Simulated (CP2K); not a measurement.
**CH4GeO (SMILES C[O][GeH]), step by step**

Wanted: a geometry optimisation (singlet CH4GeO, GFN2-xTB), then energy and gradient (triplet CH4GeO, GFN2-xTB), then a geometry optimisation (triplet CH4GeO, GFN2-xTB), then energy and gradient (singlet CH4GeO, GFN2-xTB) of CH4GeO. 

The results are computed with CP2K 2026.2.

4 further runs of the same task are left out: 4 set aside as unsound or not needed.

### Step 1. Starting point

The species is CH4GeO (7 atoms), meant as a singlet with charge 0. As SMILES, `C[O][GeH]`. The coordinates come from a PBE0-D4/def2-TZVP relaxation. This is one conformer, not always the lowest. The run starts from this shape.

Bond lengths: C1–O2 1.407 Å, O2–Ge3 1.774 Å, C1–H4 1.094 Å, C1–H5 1.096 Å, C1–H6 1.094 Å, Ge3–H7 1.619 Å. Angles: C1–O2–Ge3 127.8°, O2–C1–H4 109.5°, O2–C1–H5 111.7°, O2–C1–H6 109.4°, O2–Ge3–H7 95.3°, H4–C1–H5 109.0°, H4–C1–H6 108.1°, H5–C1–H6 109.0°.

### Step 2. A geometry optimisation at GFN2-xTB (run 1)

Input file calc.inp:

```
&GLOBAL
 PROJECT_NAME calc
 RUN_TYPE GEO_OPT
 PRINT_LEVEL LOW
&END GLOBAL

&MOTION
 &GEO_OPT
  OPTIMIZER BFGS
  MAX_ITER 100
  MAX_FORCE 4.5E-04
  RMS_FORCE 3.0E-04
 &END GEO_OPT
 &PRINT
  &TRAJECTORY
   &EACH
    GEO_OPT 1
   &END EACH
  &END TRAJECTORY
  &FORCES ON
   &EACH
    GEO_OPT 1
   &END EACH
  &END FORCES
  &RESTART OFF
  &END RESTART
  &RESTART_HISTORY OFF
  &END RESTART_HISTORY
 &END PRINT
&END MOTION

&FORCE_EVAL
 METHOD QS
 &DFT
  CHARGE 0
  MULTIPLICITY 1
  &QS
   METHOD XTB
   EPS_DEFAULT 1.0E-10
   &XTB
    GFN_TYPE TBLITE
    &TBLITE
     METHOD GFN2
    &END TBLITE
    CHECK_ATOMIC_CHARGES F
   &END XTB
  &END QS
  &POISSON
   PERIODIC NONE
   POISSON_SOLVER ANALYTIC
  &END POISSON
  &SCF
   SCF_GUESS ATOMIC
   EPS_SCF 1.0E-07
   MAX_SCF 150
   ADDED_MOS 8
   &DIAGONALIZATION
    ALGORITHM STANDARD
   &END DIAGONALIZATION
   &MIXING
    METHOD DIRECT_P_MIXING
    ALPHA 0.4
   &END MIXING
  &END SCF
  &PRINT
   &MOMENTS
    PERIODIC F
    REFERENCE COM
    MAX_MOMENT 1
   &END MOMENTS
   &MULLIKEN OFF
   &END MULLIKEN
   &HIRSHFELD OFF
   &END HIRSHFELD
  &END PRINT
 &END DFT
 &SUBSYS
  &CELL
   ABC [angstrom] 14.9 15.2 13.7
   PERIODIC NONE
  &END CELL
  &COORD
   C     -0.420700     0.662700    -0.094800
   O     -0.623500    -0.712400    -0.309800
   Ge     0.521900    -2.037000    -0.026500
   H     -0.553400     1.202400    -1.037400
   H      0.582400     0.869000     0.296300
   H     -1.163900     1.033500     0.617600
   H      1.718500    -1.086300     0.509000
  &END COORD
  &TOPOLOGY
   &CENTER_COORDINATES
   &END CENTER_COORDINATES
  &END TOPOLOGY
 &END SUBSYS
&END FORCE_EVAL
```

Started as:

```bash
$ OMP_NUM_THREADS=1 cp2k.psmp calc.inp > calc.out
```

What it wrote:

```text
CP2K| version string:                                       CP2K version 2026.2
[...]
 GLOBAL| Method name                                                        CP2K
[...]
 GLOBAL| Run type                                                        GEO_OPT
[...]
                             - Atoms:                                          7
[...]
                             - Spherical basis functions:                     21
[...]
 Number of electrons:                                                         18
[...]
  *** SCF run converged in    15 steps ***
[...]
 ENERGY| Total FORCE_EVAL ( QS ) energy [hartree]            -10.197227640773615
[...]
 OPT| Step number                                                              0
[...]
 OPT| Total energy [hartree]                                      -10.1972276408
[...]
 OPT| Step number                                                              9
[...]
 OPT| Total energy [hartree]                                      -10.1988278901
[...]
 OPT| Step number                                                             10
[...]
 OPT| Total energy [hartree]                                      -10.1988281160
[...]
 ***                    GEOMETRY OPTIMIZATION COMPLETED                      ***
[...]
  *** SCF run converged in     1 steps ***
[...]
  Fermi energy:                                                -0.28400501186605
[...]
 TB_DIPOLE| Moment [Debye]         -0.29255309      -0.37449061      -0.14566999
 TB_DIPOLE| Derivative [a.u.]       0.00000000       0.00000000       0.00000000
 ENERGY| Total FORCE_EVAL ( QS ) energy [hartree]            -10.198828115964906
[...]
```

Run time: 0.65 s. Hardware: 1 thread of Arm Neoverse V1, shared host.

The path in brief:

| step | energy from the first frame kept (eV) | largest force (eV/Å) |
| --- | --- | --- |
| 1 | 0.0000 | 0.3486 |
| 2 | -0.0092 | 0.2126 |
| 3 | -0.0146 | 0.1293 |
| 4 | -0.0181 | 0.1347 |
| 5 | -0.0210 | 0.1578 |
| 6 | -0.0237 | 0.1604 |
| 7 | -0.0253 | 0.1158 |
| 8 | -0.0258 | 0.0485 |
| 9 | -0.0259 | 0.0129 |
| 10 | -0.0259 | 0.0042 |
| 11 | -0.0259 | 0.0042 |

After the run. Bond lengths: C1–O2 1.408 Å, O2–Ge3 1.744 Å, C1–H4 1.092 Å, C1–H5 1.093 Å, C1–H6 1.092 Å, Ge3–H7 1.693 Å. Angles: C1–O2–Ge3 137.2°, O2–C1–H4 109.1°, O2–C1–H5 111.1°, O2–C1–H6 109.1°, O2–Ge3–H7 97.4°, H4–C1–H5 109.3°, H4–C1–H6 109.0°, H5–C1–H6 109.3°.

### Step 3. The triplet: energy and gradient at GFN2-xTB (run 2)

Input file calc.inp:

```
&GLOBAL
 PROJECT calc
 RUN_TYPE ENERGY_FORCE
 PRINT_LEVEL MEDIUM
&END GLOBAL

&FORCE_EVAL
 METHOD QUICKSTEP
 &DFT
  CHARGE 0
  MULTIPLICITY 3
  UNRESTRICTED_KOHN_SHAM T
  # Quickstep
  &QS
   METHOD XTB
   EPS_DEFAULT 1.0E-10
   &XTB
    GFN_TYPE TBLITE
    &TBLITE
     METHOD GFN2
    &END TBLITE
    CHECK_ATOMIC_CHARGES F
   &END XTB
  &END QS
  # no periodic images
  &POISSON
   PERIODIC NONE
   POISSON_SOLVER ANALYTIC
  &END POISSON
  # SCF settings
  &SCF
   SCF_GUESS ATOMIC
   EPS_SCF 1.0E-07
   MAX_SCF 150
   ADDED_MOS 8
   &DIAGONALIZATION
    ALGORITHM STANDARD
   &END DIAGONALIZATION
   &MIXING
    METHOD DIRECT_P_MIXING
    ALPHA 0.4
   &END MIXING
   &SMEAR ON
    METHOD FERMI_DIRAC
    ELECTRONIC_TEMPERATURE [K] 300
   &END SMEAR
  &END SCF
  # extra output
  &PRINT
   &MOMENTS
    PERIODIC F
    REFERENCE COM
    MAX_MOMENT 1
   &END MOMENTS
   &MO ON
    ENERGIES T
    OCCUPATION_NUMBERS T
    NDIGITS 6
    &EACH
     QS_SCF 0
    &END EACH
    ADD_LAST NUMERIC
   &END MO
   &HIRSHFELD OFF
   &END HIRSHFELD
  &END PRINT
 &END DFT
 &SUBSYS
  &CELL
   ABC [angstrom] 15.1 15.3 13.7
   PERIODIC NONE
  &END CELL
  &COORD
   C      6.728911     8.728023     6.961486
   O      6.633259     7.335039     6.783552
   Ge     7.657462     5.942228     7.015910
   H      6.567566     9.222161     6.000759
   H      7.710490     9.008405     7.351873
   H      5.955554     9.051963     7.661618
   H      9.016920     6.765167     7.598487
  &END COORD
  &TOPOLOGY
   &CENTER_COORDINATES
   &END CENTER_COORDINATES
  &END TOPOLOGY
 &END SUBSYS
 # extra output
 &PRINT
  &FORCES ON
  &END FORCES
 &END PRINT
&END FORCE_EVAL
```

Started as:

```bash
$ OMP_NUM_THREADS=1 cp2k.psmp calc.inp > calc.out
```

What it wrote:

```text
CP2K| version string:                                       CP2K version 2026.2
[...]
 GLOBAL| Method name                                                        CP2K
[...]
 GLOBAL| Run type                                                   ENERGY_FORCE
[...]
                             - Atoms:                                          7
[...]
                             - Spherical basis functions:                     21
[...]
 Number of electrons:                                                         10
[...]
  *** SCF run converged in    15 steps ***
[...]
  Fermi energy:                                                -0.28400502517263
[...]
 TB_DIPOLE| Moment [Debye]         -0.29255120      -0.37449144      -0.14566931
 TB_DIPOLE| Derivative [a.u.]       0.00000000       0.00000000       0.00000000
[...]
 ENERGY| Total FORCE_EVAL ( QS ) energy [hartree]            -10.198828115926817
 FORCES| Atomic forces [hartree/bohr]
 FORCES|   Atom     x               y               z               |f|
 FORCES|      1 -6.55666831E-06 -2.04044108E-05 -5.05511821E-06   2.20200840E-05
 FORCES|      2 -6.39107670E-05  4.74858566E-05 -1.96619784E-05   8.20127192E-05
 FORCES|      3  3.09636606E-05 -5.45031461E-05  4.88912363E-06   6.28748339E-05
 FORCES|      4 -6.86697765E-06  1.89532499E-05 -1.25201209E-05   2.37304549E-05
 FORCES|      5  2.15195985E-05 -1.15033996E-05  4.82361189E-06   2.48734508E-05
 FORCES|      6 -1.15296883E-05  1.50035935E-05  1.07775104E-05   2.17760479E-05
 FORCES|      7  3.63808421E-05  4.96825638E-06  1.67469716E-05   4.03572831E-05
 FORCES| Sum     4.43641976E-17 -8.80406045E-17  5.29090660E-17
 FORCES| Total atomic force                                       1.11886994E-16
[...]
```

Run time: 0.3 s. Hardware: 1 thread of Arm Neoverse V1, shared host.

### Step 4. The triplet: a geometry optimisation at GFN2-xTB (run 3)

Input file gas.inp:

```
&GLOBAL
 PROJECT gas
 RUN_TYPE GEO_OPT
 PRINT_LEVEL LOW
&END GLOBAL

&FORCE_EVAL
 METHOD Quickstep
 &DFT
  CHARGE 0
  MULTIPLICITY 3
  SPIN_POLARIZED T
  &QS
   METHOD XTB
   EPS_DEFAULT 1.0E-10
   &XTB
    GFN_TYPE TBLITE
    &TBLITE
     METHOD GFN2
    &END TBLITE
    CHECK_ATOMIC_CHARGES F
   &END XTB
  &END QS
  &POISSON
   PERIODIC NONE
   POISSON_SOLVER ANALYTIC
  &END POISSON
  &SCF
   SCF_GUESS ATOMIC
   EPS_SCF 1.0E-07
   MAX_SCF 150
   ADDED_MOS 8
   &DIAGONALIZATION
    ALGORITHM STANDARD
   &END DIAGONALIZATION
   &MIXING
    METHOD DIRECT_P_MIXING
    ALPHA 0.4
   &END MIXING
   &SMEAR ON
    METHOD FERMI_DIRAC
    ELECTRONIC_TEMPERATURE [K] 300
   &END SMEAR
  &END SCF
  &PRINT
   &MOMENTS
    PERIODIC F
    REFERENCE COM
    MAX_MOMENT 1
   &END MOMENTS
   &MULLIKEN OFF
   &END MULLIKEN
   &HIRSHFELD OFF
   &END HIRSHFELD
  &END PRINT
 &END DFT
 &SUBSYS
  &CELL
   ABC [angstrom] 15.1 15.3 13.7
   PERIODIC NONE
  &END CELL
  &COORD
   C      6.728911     8.728023     6.961486
   O      6.633259     7.335039     6.783552
   Ge     7.657462     5.942228     7.015910
   H      6.567566     9.222161     6.000759
   H      7.710490     9.008405     7.351873
   H      5.955554     9.051963     7.661618
   H      9.016920     6.765167     7.598487
  &END COORD
  &TOPOLOGY
   &CENTER_COORDINATES
   &END CENTER_COORDINATES
  &END TOPOLOGY
 &END SUBSYS
&END FORCE_EVAL

&MOTION
 &GEO_OPT
  OPTIMIZER BFGS
  MAX_ITER 100
  MAX_FORCE 4.5E-04
  RMS_FORCE 3.0E-04
 &END GEO_OPT
 &PRINT
  &TRAJECTORY
   &EACH
    GEO_OPT 1
   &END EACH
  &END TRAJECTORY
  &FORCES ON
   &EACH
    GEO_OPT 1
   &END EACH
  &END FORCES
  &RESTART OFF
  &END RESTART
  &RESTART_HISTORY OFF
  &END RESTART_HISTORY
 &END PRINT
&END MOTION
```

Started as:

```bash
$ OMP_NUM_THREADS=1 cp2k.psmp gas.inp > gas.out
```

What it wrote:

```text
CP2K| version string:                                       CP2K version 2026.2
[...]
 GLOBAL| Method name                                                        CP2K
[...]
 GLOBAL| Run type                                                        GEO_OPT
[...]
                             - Atoms:                                          7
[...]
                             - Spherical basis functions:                     21
[...]
 Number of electrons:                                                         10
[...]
  *** SCF run converged in    15 steps ***
[...]
 ENERGY| Total FORCE_EVAL ( QS ) energy [hartree]            -10.198828115926817
[...]
 OPT| Step number                                                              0
[...]
 OPT| Total energy [hartree]                                      -10.1988281159
[...]
 OPT| Step number                                                              1
[...]
 OPT| Total energy [hartree]                                      -10.1988281455
[...]
 ***                    GEOMETRY OPTIMIZATION COMPLETED                      ***
[...]
  *** SCF run converged in     3 steps ***
[...]
  Fermi energy:                                                -0.28248638050823
[...]
 TB_DIPOLE| Moment [Debye]         -0.29252089      -0.37462707      -0.14568506
 TB_DIPOLE| Derivative [a.u.]       0.00000000       0.00000000       0.00000000
 ENERGY| Total FORCE_EVAL ( QS ) energy [hartree]            -10.198828145536941
[...]
```

Run time: 0.39 s. Hardware: 1 thread of Arm Neoverse V1, shared host.

### Step 5. Energy and forces at GFN2-xTB (run 4)

Input file mol.inp:

```
&GLOBAL
 PROJECT_NAME mol
 RUN_TYPE ENERGY_FORCE
 PRINT_LEVEL MEDIUM
&END GLOBAL

&FORCE_EVAL
 METHOD QS
 &DFT
  &QS
   METHOD XTB
   EPS_DEFAULT 1.0E-10
   &XTB
    GFN_TYPE TBLITE
    &TBLITE
     METHOD GFN2
    &END TBLITE
    CHECK_ATOMIC_CHARGES F
   &END XTB
  &END QS
  &POISSON
   PERIODIC NONE
   POISSON_SOLVER ANALYTIC
  &END POISSON
  &SCF
   SCF_GUESS ATOMIC
   EPS_SCF 1.0E-07
   MAX_SCF 150
   ADDED_MOS 8
   &DIAGONALIZATION
    ALGORITHM STANDARD
   &END DIAGONALIZATION
   &MIXING
    METHOD DIRECT_P_MIXING
    ALPHA 0.4
   &END MIXING
  &END SCF
  &PRINT
   &MOMENTS
    PERIODIC F
    REFERENCE COM
    MAX_MOMENT 1
   &END MOMENTS
   &MO ON
    ENERGIES T
    OCCUPATION_NUMBERS T
    NDIGITS 6
    &EACH
     QS_SCF 0
    &END EACH
    ADD_LAST NUMERIC
   &END MO
   &HIRSHFELD OFF
   &END HIRSHFELD
  &END PRINT
 &END DFT
 &SUBSYS
  &CELL
   ABC 15.1 15.3 13.7
   PERIODIC NONE
  &END CELL
  &COORD
   C      6.792651     8.795805     6.980283
   O      6.696889     7.402828     6.802307
   Ge     7.721242     6.010048     7.034725
   H      6.631305     9.290031     6.019579
   H      7.774277     9.076121     7.370674
   H      6.019316     9.119826     7.680433
   H      9.080823     6.832966     7.617365
  &END COORD
  &TOPOLOGY
   &CENTER_COORDINATES
   &END CENTER_COORDINATES
  &END TOPOLOGY
 &END SUBSYS
 &PRINT
  &FORCES ON
  &END FORCES
 &END PRINT
&END FORCE_EVAL
```

Started as:

```bash
$ OMP_NUM_THREADS=1 cp2k.psmp mol.inp > mol.out
```

What it wrote:

```text
CP2K| version string:                                       CP2K version 2026.2
[...]
 GLOBAL| Method name                                                        CP2K
[...]
 GLOBAL| Run type                                                   ENERGY_FORCE
[...]
                             - Atoms:                                          7
[...]
                             - Spherical basis functions:                     21
[...]
 Number of electrons:                                                         18
[...]
  *** SCF run converged in    16 steps ***
[...]
  Fermi energy:                                                -0.28401536380833
[...]
 TB_DIPOLE| Moment [Debye]         -0.29252171      -0.37462395      -0.14568532
 TB_DIPOLE| Derivative [a.u.]       0.00000000       0.00000000       0.00000000
[...]
 ENERGY| Total FORCE_EVAL ( QS ) energy [hartree]            -10.198828145514575
 FORCES| Atomic forces [hartree/bohr]
 FORCES|   Atom     x               y               z               |f|
 FORCES|      1 -7.24824374E-06 -5.97426115E-06 -2.94596586E-06   9.84416317E-06
 FORCES|      2 -4.18427845E-05  4.59776593E-05 -1.21058325E-05   6.33349426E-05
 FORCES|      3  2.61416624E-05 -4.49986143E-05  4.19038070E-06   5.22093966E-05
 FORCES|      4 -2.29822524E-06  9.59303250E-06 -5.46921863E-06   1.12792050E-05
 FORCES|      5  6.34186950E-06 -1.64645511E-05 -1.63950871E-06   1.77197275E-05
 FORCES|      6 -3.17634671E-06  7.03059583E-06  6.54715296E-06   1.01184815E-05
 FORCES|      7  2.20820683E-05  4.83613900E-06  1.14229920E-05   2.53276673E-05
 FORCES| Sum     4.44929467E-17 -5.16283522E-17  1.44249711E-17
 FORCES| Total atomic force                                       6.96648322E-17
[...]
```

It took 0.39 s on 1 thread of Arm Neoverse V1, shared host.

### Step 6. Outcome

| quantity | value |
| --- | --- |
| run 1, GFN2-xTB: total energy at the end | -10.19883 Eh |
| run 1, GFN2-xTB: dipole moment (from atomic charges alone) | 0.50 D |
| run 4, GFN2-xTB: HOMO energy | -10.37 eV |
| run 4, GFN2-xTB: LUMO energy | -6.83 eV |
| run 4, GFN2-xTB: HOMO–LUMO gap | 3.54 eV |
| run 4, GFN2-xTB: largest force on an atom | 0.003 eV/Å |
| triplet, run 2 | no result (the spin typed was ignored) |
| triplet, run 3 | no result (the spin typed was ignored) |

What this shows: The dipole (run 1, GFN2-xTB) comes from point charges on the atoms alone, without atomic dipoles, so it is partial. The optimisation (run 1, GFN2-xTB) took 10 steps and changed the energy by -0.044 eV. The dipole (run 4, GFN2-xTB) comes from point charges on the atoms alone, without atomic dipoles, so it is partial. 2 of the 4 runs ended normally but are set aside, since settings or state are in doubt.
